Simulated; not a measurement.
# Pb3F: candidate structures, part 3 of 4

Which of 2 starting structures gives the lowest energy for Pb3F? Each is relaxed alike.

DFT PBE, scalar-relativistic, plane waves, PAW.

### Step 5. Quick check of gap, pressure and forces (candidate B)

The input, input.yaml:

```yaml
crystal:
  lattice:
    - [3.3821845896, 1.9527051832, 5.6918237582]
    - [-3.3821845896, 1.9527051832, 5.6918237582]
    - [0.0, -3.9054103665, 5.6918237582]
  atoms:
    - { symbol: Pb, position: [0.1775, 0.3225, 0.75] }
    - { symbol: Pb, position: [0.75, 0.1775, 0.3225] }
    - { symbol: Pb, position: [0.3225, 0.75, 0.1775] }
    - { symbol: Pb, position: [0.8225, 0.6775, 0.25] }
    - { symbol: Pb, position: [0.25, 0.8225, 0.6775] }
    - { symbol: Pb, position: [0.6775, 0.25, 0.8225] }
    - { symbol: F, position: [0.5, 0.5, 0.5] }
    - { symbol: F, position: [0.0, 0.0, 0.0] }
basis:
  ecutwfc: 420
kpoints:
  mp_grid: { grid: [3, 3, 3] }
hamiltonian:
  xc: pbe
scf:
  occupations: { method: gaussian, width: 0.1 }
  lower_state_search: "off"
output:
  forces: true
  stress: true
  eigenvalues: true
```

Launch:

```bash
dft run input.yaml --threads 1 --pin off --max-ram 2560MiB --backend cpu --events-out ev --progress --plain --runs-dir out
```

What it wrote, shortened:

```text
Warning: RAYON_NUM_THREADS=1 ignored (pool sized by the plan → 1); use --threads N
[...]
Pseudopotentials: kind: paw
Pseudopotential: Pb, paw, valence charge 14, recommended cutoff 420 eV (normal), Pb.paw
Pseudopotential: F, paw, valence charge 7, recommended cutoff 420 eV (normal), F.paw
Functional definition: PBE
[...]
Crystal: 8 atoms, lattice volume = 225.547 Å³
[...]
  atom   5  Pb    -0.34010920     0.58908642     0.00000000
  atom   6  Pb    -0.34010920    -0.58908642    -0.00000000
  atom   7  F      0.00000000     0.00000000     0.00000000
  atom   8  F      0.00000000     0.00000000     0.00000000
[...]
--- Stress (GPa, compression-positive) ---
        6.417022       0.000000       0.000000
        0.000000       6.417022      -0.000000
        0.000000      -0.000000       7.189370
  P = ⅓ Tr σ = 6.6745 GPa (66.745 kbar)
--- Band table (eV; the first three rows and the last of 6) ---
[...]
```

It took 4.7 s on 1 thread of Arm Neoverse V2, shared host; peak memory 0.46 GiB.

The probe gives pressure 6.7 GPa, largest force 0.68 eV/Å, gap on this mesh none (metal). With stress or forces this large, a rough relaxation on a coarse mesh goes ahead of the careful one.

### Step 6. Coarse relaxation (candidate B)

Changes to input.yaml since step 5:

```diff
@@ -27 +27,6 @@
   eigenvalues: true
+relax:
+  adjacent_minimum: "off"
+  f_tol: 0.04
+  max_steps: 70
+  cell: { stress_tol: 0.4 }
```

Launch:

```bash
dft run input.yaml --threads 1 --pin off --max-ram 2560MiB --backend cpu --events-out ev --progress --plain --runs-dir out
```

What it wrote:

```text
Warning: RAYON_NUM_THREADS=1 ignored (pool sized by the plan → 1); use --threads N
[... 9 set-up lines as earlier in the session ...]
Crystal: 8 atoms, lattice volume = 225.547 Å³
Basis set: ecut = 420 eV, 4417 PW (Γ), exchange–correlation on 96×96×96 points (8 copies of the dense FFT grid, shifted against one another)
Bands: 59, of which v1, the nominal top of the filled ones, is band 49 counted from 1 (48 counted from 0)
Symmetry: 12 space group operations
Space group: R-3c (ITA 167), of the structure as read, at distance tolerance 6.1e-5 Å
k-points: 6 of 27
[... 8 set-up lines as earlier in the session ...]
SCF iter   1: F=—  HF=-73052.014031 eV  |F-HF|=—  |Δ(HF+E_count)|=         —  Δρ=3.19e-3  dr2=4.98e-2  ethr=1.77e-3  ⟨swp⟩=6.8  Hψ=1416  notcnv=0  defer=1
preconditioner: auto → LDOS  [insulator: Δε(μ)=0.228 eV  Ē_g=15.349 eV  σ=0.100 eV  W_gap=0.82  n_scr=58 (ndim 8)  ℏωp=24.0 eV  f_vac=0.039  D(μ)=4.06/eV (n_scr^D=14)  ε∞_Penn≈3.4  β→1.0]
SCF iter   2: F=—  HF=-73052.004531 eV  |F-HF|=—  |Δ(HF+E_count)|=   9.50e-3  Δρ=1.51e-3  dr2=3.58e-3  ethr=5.08e-5  ⟨swp⟩=3.0  Hψ=733  notcnv=0  defer=2
SCF iter   3: F=—  HF=-73052.004857 eV  |F-HF|=—  |Δ(HF+E_count)|=   3.25e-4  Δρ=7.73e-4  dr2=1.07e-3  ethr=3.65e-6  ⟨swp⟩=2.0  Hψ=634  notcnv=0  defer=2
SCF iter   4: F=—  HF=-73052.004548 eV  |F-HF|=—  |Δ(HF+E_count)|=   3.08e-4  Δρ=1.25e-4  dr2=3.88e-5  ethr=1.09e-6  ⟨swp⟩=2.0  Hψ=634  notcnv=0  defer=2
SCF iter   5: F=—  HF=-73052.004440 eV  |F-HF|=—  |Δ(HF+E_count)|=   1.08e-4  Δρ=4.94e-5  dr2=4.74e-6  ethr=3.96e-8  ⟨swp⟩=2.0  Hψ=624  notcnv=0  defer=2
SCF iter   6: F=—  HF=-73052.004439 eV  |F-HF|=—  |Δ(HF+E_count)|=   6.14e-7  Δρ=9.88e-6  dr2=2.06e-7  ethr=4.84e-9  ⟨swp⟩=2.0  Hψ=634  notcnv=0  defer=2
SCF iter   7: F=-73052.004440 eV  HF=-73052.004440 eV  |F-HF|=2.04e-10  |Δ(HF+E_count)|=   1.45e-7  Δρ=2.50e-6  dr2=1.39e-8  ethr=1.02e-10  ⟨swp⟩=11.0  Hψ=1581  notcnv=0
SCF 1 converged in 7 iterations: F = -73052.004440 eV  dr2 = 1.39e-8
relax step   1: F+E_penalty+E_count = -73052.00443958 eV  Δ(F+E_penalty+E_count) = +0.000e0 eV  max|allowed force component| = 6.802e-1 eV/Å  Δτ_max = 0.0000 Å  P = +6.674 GPa  Ω = 225.547 Å³  (7 SCF iters, dr2 threshold 1.00e-7 eV, accepted)
Crystal: 8 atoms, lattice volume = 255.976 Å³
Basis set: ecut = 420 eV, 4999 PW (Γ), exchange–correlation on 96×96×96 points (8 copies of the dense FFT grid, shifted against one another)
[... 2 set-up lines as earlier in the session ...]
iter 1 solved again at ethr=5.39e-4 eV; its pass at ethr=3.10e-3 eV (dr2=5.28e-1 eV) is discarded
SCF iter   1: F=—  HF=-73053.165042 eV  |F-HF|=—  |Δ(HF+E_count)|=         —  Δρ=9.97e-3  dr2=5.21e-1  ethr=5.39e-4  ⟨swp⟩=1.2  Hψ=2148  notcnv=0
preconditioner: auto → LDOS  [insulator: Δε(μ)=0.198 eV  Ē_g=14.927 eV  σ=0.100 eV  W_gap=0.53  n_scr=58 (ndim 8)  ℏωp=22.5 eV  f_vac=0.032  D(μ)=4.68/eV (n_scr^D=26)  ε∞_Penn≈3.3  β→1.0]
SCF iter   2: F=—  HF=-73053.003782 eV  |F-HF|=—  |Δ(HF+E_count)|=   1.61e-1  Δρ=1.89e-3  dr2=1.74e-2  ethr=5.32e-4  ⟨swp⟩=2.0  Hψ=480  notcnv=0
SCF iter   3: F=—  HF=-73053.005676 eV  |F-HF|=—  |Δ(HF+E_count)|=   1.89e-3  Δρ=1.02e-3  dr2=2.66e-3  ethr=1.78e-5  ⟨swp⟩=2.0  Hψ=692  notcnv=0
SCF iter   4: F=—  HF=-73053.005267 eV  |F-HF|=—  |Δ(HF+E_count)|=   4.09e-4  Δρ=3.71e-4  dr2=3.99e-4  ethr=2.71e-6  ⟨swp⟩=2.0  Hψ=620  notcnv=0
SCF iter   5: F=—  HF=-73053.005118 eV  |F-HF|=—  |Δ(HF+E_count)|=   1.49e-4  Δρ=1.04e-4  dr2=2.75e-5  ethr=4.07e-7  ⟨swp⟩=2.0  Hψ=611  notcnv=0
SCF iter   6: F=—  HF=-73053.005120 eV  |F-HF|=—  |Δ(HF+E_count)|=   2.05e-6  Δρ=1.93e-5  dr2=8.27e-7  ethr=2.81e-8  ⟨swp⟩=2.0  Hψ=632  notcnv=0
SCF iter   7: F=-73053.005120 eV  HF=-73053.005120 eV  |F-HF|=5.33e-9  |Δ(HF+E_count)|=   1.39e-7  Δρ=3.24e-6  dr2=2.69e-8  ethr=8.16e-10  ⟨swp⟩=8.8  Hψ=1697  notcnv=0
SCF 2 converged in 7 iterations: F = -73053.005120 eV  dr2 = 2.69e-8
relax step   2: F+E_penalty+E_count = -73053.00512042 eV  Δ(F+E_penalty+E_count) = -1.001e0 eV  max|allowed force component| = 3.865e-1 eV/Å  Δτ_max = 0.1654 Å  P = -0.952 GPa  Ω = 255.976 Å³  energy of the carried Pulay correction = -2.124e-2 eV  (7 SCF iters, dr2 threshold 8.00e-7 eV, accepted)
Crystal: 8 atoms, lattice volume = 247.556 Å³
Basis set: ecut = 420 eV, 4837 PW (Γ), exchange–correlation on 96×96×96 points (8 copies of the dense FFT grid, shifted against one another)
iter 1 solved again at ethr=5.21e-5 eV; its pass at ethr=3.10e-3 eV (dr2=5.10e-2 eV) is discarded
SCF iter   1: F=—  HF=-73053.603242 eV  |F-HF|=—  |Δ(HF+E_count)|=         —  Δρ=4.83e-3  dr2=5.13e-2  ethr=5.21e-5  ⟨swp⟩=1.3  Hψ=2060  notcnv=0
preconditioner: auto → Kerker (q_TF=auto, 2.338 Å⁻¹)  [metal: Δε(μ)=0.050 eV  Ē_g=14.863 eV  σ=0.100 eV  W_gap=0.26  n_scr=58 (ndim 8)  ℏωp=22.9 eV  f_vac=0.003  D(μ)=5.24/eV (n_scr^D=26)]
SCF iter   2: F=—  HF=-73053.596229 eV  |F-HF|=—  |Δ(HF+E_count)|=   7.01e-3  Δρ=2.50e-3  dr2=1.42e-2  ethr=5.21e-5  ⟨swp⟩=2.0  Hψ=391  notcnv=0
SCF iter   3: F=—  HF=-73053.595125 eV  |F-HF|=—  |Δ(HF+E_count)|=   1.10e-3  Δρ=1.27e-3  dr2=4.59e-3  ethr=1.45e-5  ⟨swp⟩=3.0  Hψ=663  notcnv=0
SCF iter   4: F=—  HF=-73053.594609 eV  |F-HF|=—  |Δ(HF+E_count)|=   5.16e-4  Δρ=3.62e-4  dr2=9.29e-4  ethr=4.68e-6  ⟨swp⟩=2.0  Hψ=645  notcnv=0
SCF iter   5: F=—  HF=-73053.594506 eV  |F-HF|=—  |Δ(HF+E_count)|=   1.03e-4  Δρ=1.20e-4  dr2=1.02e-4  ethr=9.48e-7  ⟨swp⟩=2.0  Hψ=385  notcnv=0
SCF iter   6: F=—  HF=-73053.594398 eV  |F-HF|=—  |Δ(HF+E_count)|=   1.08e-4  Δρ=4.43e-5  dr2=7.33e-6  ethr=1.04e-7  ⟨swp⟩=2.0  Hψ=456  notcnv=0
SCF iter   7: F=-73053.594402 eV  HF=-73053.594402 eV  |F-HF|=1.23e-7  |Δ(HF+E_count)|=   3.43e-6  Δρ=1.29e-5  dr2=5.18e-7  ethr=8.16e-10  ⟨swp⟩=5.0  Hψ=1623  notcnv=0
SCF 3 converged in 7 iterations: F = -73053.594402 eV  dr2 = 5.18e-7
relax step   3: F+E_penalty+E_count = -73053.59440195 eV  Δ(F+E_penalty+E_count) = -5.893e-1 eV  max|allowed force component| = 4.275e-1 eV/Å  Δτ_max = 0.1952 Å  P = -1.580 GPa  Ω = 247.556 Å³  energy of the carried Pulay correction = -1.563e-2 eV  (7 SCF iters, dr2 threshold 8.00e-7 eV, accepted)
[... from here on, the SCF cycles and remarks between the steps are left out ...]
relax step   4: F+E_penalty+E_count = -73054.22255429 eV  Δ(F+E_penalty+E_count) = -6.282e-1 eV  max|allowed force component| = 4.042e-1 eV/Å  Δτ_max = 0.1953 Å  P = -1.950 GPa  Ω = 237.570 Å³  energy of the carried Pulay correction = -8.723e-3 eV  (6 SCF iters, dr2 threshold 8.00e-7 eV, accepted)
relax step   5: F+E_penalty+E_count = -73054.73482496 eV  Δ(F+E_penalty+E_count) = -5.123e-1 eV  max|allowed force component| = 1.308e-1 eV/Å  Δτ_max = 0.1971 Å  P = -0.963 GPa  Ω = 222.490 Å³  energy of the carried Pulay correction = +2.292e-3 eV  (6 SCF iters, dr2 threshold 8.00e-7 eV, accepted)
relax step   6: F+E_penalty+E_count = -73054.78328630 eV  Δ(F+E_penalty+E_count) = -4.846e-2 eV  max|allowed force component| = 7.207e-2 eV/Å  Δτ_max = 0.0370 Å  P = -0.362 GPa  Ω = 218.387 Å³  energy of the carried Pulay correction = +5.419e-3 eV  (6 SCF iters, dr2 threshold 8.00e-7 eV, accepted)
relax step   7: F+E_penalty+E_count = -73054.80837847 eV  Δ(F+E_penalty+E_count) = -2.509e-2 eV  max|allowed force component| = 3.919e-2 eV/Å  Δτ_max = 0.0355 Å  P = -0.011 GPa  Ω = 215.763 Å³  energy of the carried Pulay correction = +7.448e-3 eV  (7 SCF iters, dr2 threshold 5.69e-7 eV, accepted)
relax step   8: F+E_penalty+E_count = -73054.83718631 eV  Δ(F+E_penalty+E_count) = -2.881e-2 eV  max|allowed force component| = 8.455e-2 eV/Å  Δτ_max = 0.0571 Å  P = +0.529 GPa  Ω = 212.104 Å³  energy of the carried Pulay correction = +1.032e-2 eV  (6 SCF iters, dr2 threshold 5.87e-7 eV, accepted)
relax step   9: F+E_penalty+E_count = -73054.57466137 eV  Δ(F+E_penalty+E_count) = +2.625e-1 eV  max|allowed force component| = 2.168e-1 eV/Å  Δτ_max = 0.1241 Å  P = -1.720 GPa  Ω = 225.393 Å³  energy of the carried Pulay correction = +1.142e-4 eV  (6 SCF iters, dr2 threshold 8.00e-7 eV, rejected (line search))
relax step  10: F+E_penalty+E_count = -73054.84639688 eV  Δ(F+E_penalty+E_count) = -9.211e-3 eV  max|allowed force component| = 3.163e-2 eV/Å  Δτ_max = 0.0315 Å  P = +0.074 GPa  Ω = 214.474 Å³  energy of the carried Pulay correction = +8.455e-3 eV  (8 SCF iters, accepted)
Basis set: ecut = 420 eV, 4193 PW (Γ), exchange–correlation on 90×90×90 points (8 copies of the dense FFT grid, shifted against one another)
[... 1 set-up line as earlier in the session ...]
iter 1 solved again at ethr=6.54e-8 eV; its pass at ethr=3.10e-3 eV (dr2=6.41e-5 eV) is discarded
SCF iter   1: F=—  HF=-73054.843596 eV  |F-HF|=—  |Δ(HF+E_count)|=         —  Δρ=1.89e-4  dr2=9.83e-6  ethr=6.54e-8  ⟨swp⟩=3.0  Hψ=2460  notcnv=0
preconditioner: auto → Resta (q_TF=auto, 2.394 Å⁻¹)  ε∞=3.6  [insulator: Δε(μ)=0.244 eV  Ē_g=15.561 eV  σ=0.100 eV  W_gap=0.84  n_scr=58 (ndim 8)  ℏωp=25.1 eV  f_vac=0.000  D(μ)=1.98/eV (n_scr^D=8)  ε∞_Penn≈3.6]
SCF iter   2: F=—  HF=-73054.843622 eV  |F-HF|=—  |Δ(HF+E_count)|=   2.64e-5  Δρ=9.26e-5  dr2=2.22e-6  ethr=1.00e-8  ⟨swp⟩=2.0  Hψ=624  notcnv=0
SCF iter   3: F=—  HF=-73054.843523 eV  |F-HF|=—  |Δ(HF+E_count)|=   9.95e-5  Δρ=1.15e-5  dr2=3.37e-8  ethr=2.27e-9  ⟨swp⟩=2.0  Hψ=648  notcnv=0
iter 4 did not close the SCF: its close was put off for the readings that it lacked (scf_convergence_deferred on its scf_iter line)
SCF iter   4: F=-73054.843523 eV  HF=-73054.843523 eV  |F-HF|=9.02e-10  |Δ(HF+E_count)|=   1.62e-7  Δρ=9.08e-7  dr2=4.58e-10  ethr=3.44e-11  ⟨swp⟩=2.0  Hψ=649  notcnv=0
iter 5 did not close the SCF: its close was put off for the readings that it lacked (scf_convergence_deferred on its scf_iter line)
SCF iter   5: F=-73054.843523 eV  HF=-73054.843523 eV  |F-HF|=2.91e-11  |Δ(HF+E_count)|=   1.05e-9  Δρ=1.55e-7  dr2=2.94e-11  ethr=1.00e-12  ⟨swp⟩=2.0  Hψ=646  notcnv=0
SCF iter   6: F=-73054.843523 eV  HF=-73054.843523 eV  |F-HF|=0.00e0  |Δ(HF+E_count)|=  2.91e-11  Δρ=2.61e-8  dr2=1.60e-12  ethr=1.00e-12  ⟨swp⟩=3.7  Hψ=937  notcnv=0
SCF 11 converged in 6 iterations: F = -73054.843523 eV  dr2 = 1.60e-12
relax step  11: F+E_penalty+E_count = -73054.84352302 eV  Δ(F+E_penalty+E_count) = +2.874e-3 eV  max|allowed force component| = 3.156e-2 eV/Å  Δτ_max = 0.0000 Å  P = +0.048 GPa  Ω = 214.474 Å³  stress off target by 6.90e-2 GPa  SCF on the basis re-selected at this cell (its energy is not comparable with the rows above)  (6 SCF iters)
basis re-selected at this cell: Δ(F+E_penalty+E_count) = +2.874e-3 eV, ΔP = -0.026 GPa vs the last step (what re-selecting the basis moved, of the pressure what is left beyond the Pulay correction that the steps carried, after the strain that the cell walked since its last selection, with what the two solves' SCF thresholds leave and, on support functions, any second-order correction that the steps lacked; it is no measure of the basis error at this ecutwfc). The dense FFT grid was sized anew with the basis: this SCF ran on 45×45×45 points, the steps before it on 48×48×48, so part of this shift can come from that change (see relax.cell in the input reference). This SCF's stress stands 6.90e-2 GPa from its target on what of the cell is left free (relax.cell.stress_tol is 4.00e-1 GPa) and its largest allowed force component is 3.16e-2 eV/Å (relax.f_tol is 4.00e-2 eV/Å): within both
SCF converged after 6 iterations
Free energy (F): -73054.843523 eV
Harris-Foulkes:  -73054.843523 eV  (|F-HF|=0.00e0)
Internal energy: -73054.833615 eV  (E = F + TS)
E sigma→0 (E₀):  -73054.838569 eV
Entropy (-TS):   -0.009908 eV (-1.238 meV/atom)
Fermi energy:    9.206731 eV
--- Per-component energies (eV) ---
  E_band       = -363.127027
  E_kinetic    = 2138.514890
  E_local      = -7579.165772  (includes V_loc(G=0)·N_el)
  E_nonlocal   = 2244.601330
  E_hartree    = 2981.744449
  E_xc         = -1482.291799
  E_vxc        = -996.473019  (∫ρ·V_xc dr)
  E_paw        = -62830.509199  (= ΣΔE_a)
  E_vpaw       = -2134.097679  (= ΣTr[D̂ρ^β])
  E_aug_tail   = 0.004368  (compensation charges beyond the density's cutoff)
  E_ewald      = -8527.731882
  E_smearing   = -0.009908  (= −TS)
  E_closure    = -0.000000  (closes the sum)
  Σ components = -73054.843523   (vs F -73054.843523, Δ=0.00e0)
--- Forces (eV/Å), atoms counted from 1 ---
  atom   1  Pb    -0.03155842    -0.00000000    -0.00000000
  atom   2  Pb     0.01577921    -0.02733040    -0.00000000
  atom   3  Pb     0.01577921     0.02733040     0.00000000
  atom   4  Pb     0.03155842     0.00000000     0.00000000
  atom   5  Pb    -0.01577921     0.02733040     0.00000000
  atom   6  Pb    -0.01577921    -0.02733040    -0.00000000
  atom   7  F      0.00000000    -0.00000000     0.00000000
  atom   8  F      0.00000000    -0.00000000    -0.00000000
  max |Σ_I F_I| component: 3.47e-17 eV/Å
--- Stress (GPa, compression-positive) ---
        0.069004      -0.000000      -0.000000
       -0.000000       0.069004       0.000000
       -0.000000       0.000000       0.005770
  P = ⅓ Tr σ = 0.0479 GPa (0.479 kbar)
--- Band table (eV; the first three rows and the last of 6) ---
  k-point 0: bands = ["-13.8742", "-13.8569", "-7.7453", "-7.7453", "-7.7022", "-7.6999", "-7.6998", "-7.6990", "-7.6990", "-7.6691", "-7.6598", "-7.6598", "-7.6479", "-7.6479", "-7.6399", "-7.6399", "-7.6236", "-7.6236", "-7.6177", "-7.5676", "-7.5676", "-7.5498", "-7.5436", "-7.5248", "-7.5111", "-7.5048", "-7.5048", "-7.4992", "-7.4992", "-7.4668", "-7.4097", "-7.4097", "-1.2496", "1.4837", "1.4837", "1.5379", "1.5379", "2.1165", "3.8230", "3.8230", "4.3584", "4.6824", "5.4751", "5.4751", "6.4420", "7.2153", "7.2153", "8.0302", "8.7387", "8.7387", "9.7467", "10.3394", "11.0798", "12.3598", "12.3598", "13.7621", "13.7621", "14.5756", "14.5756"]
  k-point 1: bands = ["-13.8695", "-13.8609", "-7.7540", "-7.7456", "-7.7192", "-7.7055", "-7.6963", "-7.6942", "-7.6927", "-7.6853", "-7.6621", "-7.6588", "-7.6581", "-7.6393", "-7.6357", "-7.6267", "-7.6063", "-7.6062", "-7.6006", "-7.5884", "-7.5617", "-7.5448", "-7.5435", "-7.5326", "-7.5258", "-7.5084", "-7.5067", "-7.4986", "-7.4879", "-7.4429", "-7.4294", "-7.4134", "-0.8767", "0.2320", "1.2664", "1.5509", "2.0713", "2.1749", "4.1087", "4.1776", "4.4180", "4.8680", "4.8975", "4.9482", "6.9198", "7.1564", "7.8453", "8.1938", "8.6047", "9.7021", "10.8329", "11.2730", "11.4130", "11.4816", "12.1046", "12.1257", "13.1478", "13.5523", "14.4973"]
  k-point 2: bands = ["-13.8693", "-13.8607", "-7.7625", "-7.7414", "-7.7270", "-7.7183", "-7.6978", "-7.6965", "-7.6761", "-7.6726", "-7.6711", "-7.6506", "-7.6500", "-7.6321", "-7.6312", "-7.6126", "-7.6060", "-7.6034", "-7.5968", "-7.5721", "-7.5707", "-7.5594", "-7.5550", "-7.5355", "-7.5207", "-7.5120", "-7.5083", "-7.5007", "-7.4830", "-7.4473", "-7.4350", "-7.4202", "-0.7586", "0.5598", "1.0995", "1.1915", "1.4704", "2.3016", "3.9485", "4.2854", "4.5722", "4.7497", "4.9438", "5.1287", "7.3628", "7.8796", "8.2840", "8.2897", "9.0653", "9.3774", "10.3309", "10.8685", "11.1869", "11.3427", "12.3666", "12.4208", "12.4368", "13.4747", "13.5965"]
  k-point 5: bands = ["-13.8649", "-13.8648", "-7.7576", "-7.7342", "-7.7224", "-7.7086", "-7.7028", "-7.7007", "-7.6925", "-7.6777", "-7.6750", "-7.6707", "-7.6568", "-7.6352", "-7.6197", "-7.6043", "-7.6036", "-7.5810", "-7.5796", "-7.5657", "-7.5614", "-7.5509", "-7.5414", "-7.5365", "-7.5271", "-7.5247", "-7.5105", "-7.5020", "-7.4947", "-7.4494", "-7.4427", "-7.4314", "-0.1447", "-0.0557", "0.6968", "0.8884", "2.0065", "2.2828", "4.1423", "4.2188", "4.5107", "4.6251", "4.8152", "5.0630", "7.4336", "8.4809", "8.4938", "8.8384", "9.4958", "9.8490", "10.0447", "10.5234", "10.8669", "11.6500", "12.0782", "12.5723", "12.9844", "13.1168", "13.2279"]
--- Relaxed structure (10 steps of the walk, 9 accepted, 1 SCFs on fresh bases) ---
  F+E_penalty+E_count = -73054.84352302 eV   max|allowed force component| = 3.156e-2 eV/Å   (the final SCF, on the basis selected at the relaxed cell)
  cell:  # Å, volume = 214.4740 Å³
    - [3.4242326493582587, 1.9769816418594346, 5.280287132170395]
    - [-3.4242326493582587, 1.9769816418594346, 5.280287132170395]
    - [-2.0162219227643718e-34, -3.9539632837652534, 5.280287132153028]
  atoms:
    - { symbol: Pb, position: [0.05168582171280073, 0.4483141782871991, 0.7499999999999999] }
    - { symbol: Pb, position: [0.75, 0.05168582171280067, 0.44831417828719916] }
    - { symbol: Pb, position: [0.44831417828719916, 0.75, 0.051685821712800784] }
    - { symbol: Pb, position: [0.9483141782871991, 0.5516858217128009, 0.2499999999999999] }
    - { symbol: Pb, position: [0.25000000000000006, 0.9483141782871993, 0.551685821712801] }
    - { symbol: Pb, position: [0.5516858217128007, 0.24999999999999978, 0.9483141782871989] }
    - { symbol: F, position: [0.49999999999999994, 0.49999999999999994, 0.4999999999999999] }
    - { symbol: F, position: [-1.7951510348130915e-18, 1.79515103481457e-18, 7.3953252781076915e-31] }
```

It took 59 s on 1 thread of Arm Neoverse V2, shared host; peak memory 0.48 GiB.

The steps of the relaxation:

```
step  energy from step 1 (eV/cell)  largest force component (eV/Å)  pressure (GPa)  volume (Å³)
   1                        0.0000                          0.6802            6.67       225.55
   2                       -1.0007                          0.3865           -0.95       255.98
   3                       -1.5900                          0.4275           -1.58       247.56
   4                       -2.2181                          0.4042           -1.95       237.57
   5                       -2.7304                          0.1308           -0.96       222.49
   6                       -2.7788                          0.0721           -0.36       218.39
   7                       -2.8039                          0.0392           -0.01       215.76
   8                       -2.8327                          0.0846            0.53       212.10
   9                       -2.5702                          0.2168           -1.72       225.39
  10                       -2.8420                          0.0316            0.07       214.47
  11                       -2.8391                          0.0316            0.05       214.47
```

Step 1 is the start. Step 11 repeats the geometry before it on a plane-wave basis chosen anew for that cell, so its energy need not be comparable with the rows above. Step 9 was tried and not accepted.

Lengths and angles in the start's conventional setting:

|  | before | after | change |
| --- | --- | --- | --- |
| a (Å) | 6.764 | 6.848 | +1.2 % |
| b (Å) | 6.764 | 6.848 | +1.2 % |
| c (Å) | 17.075 | 15.841 | -7.2 % |
| volume (Å³/atom) | 28.19 | 26.81 | -4.9 % |
| shortest distance (Å) | 2.465 | 2.738 | +11.0 % |
| space group (0.01 Å) | R-3c | R-3c | same |

The run keeps the 12 symmetry operations of the start, so it could not have lowered the symmetry.

(Part 3 of 4 ends here.)
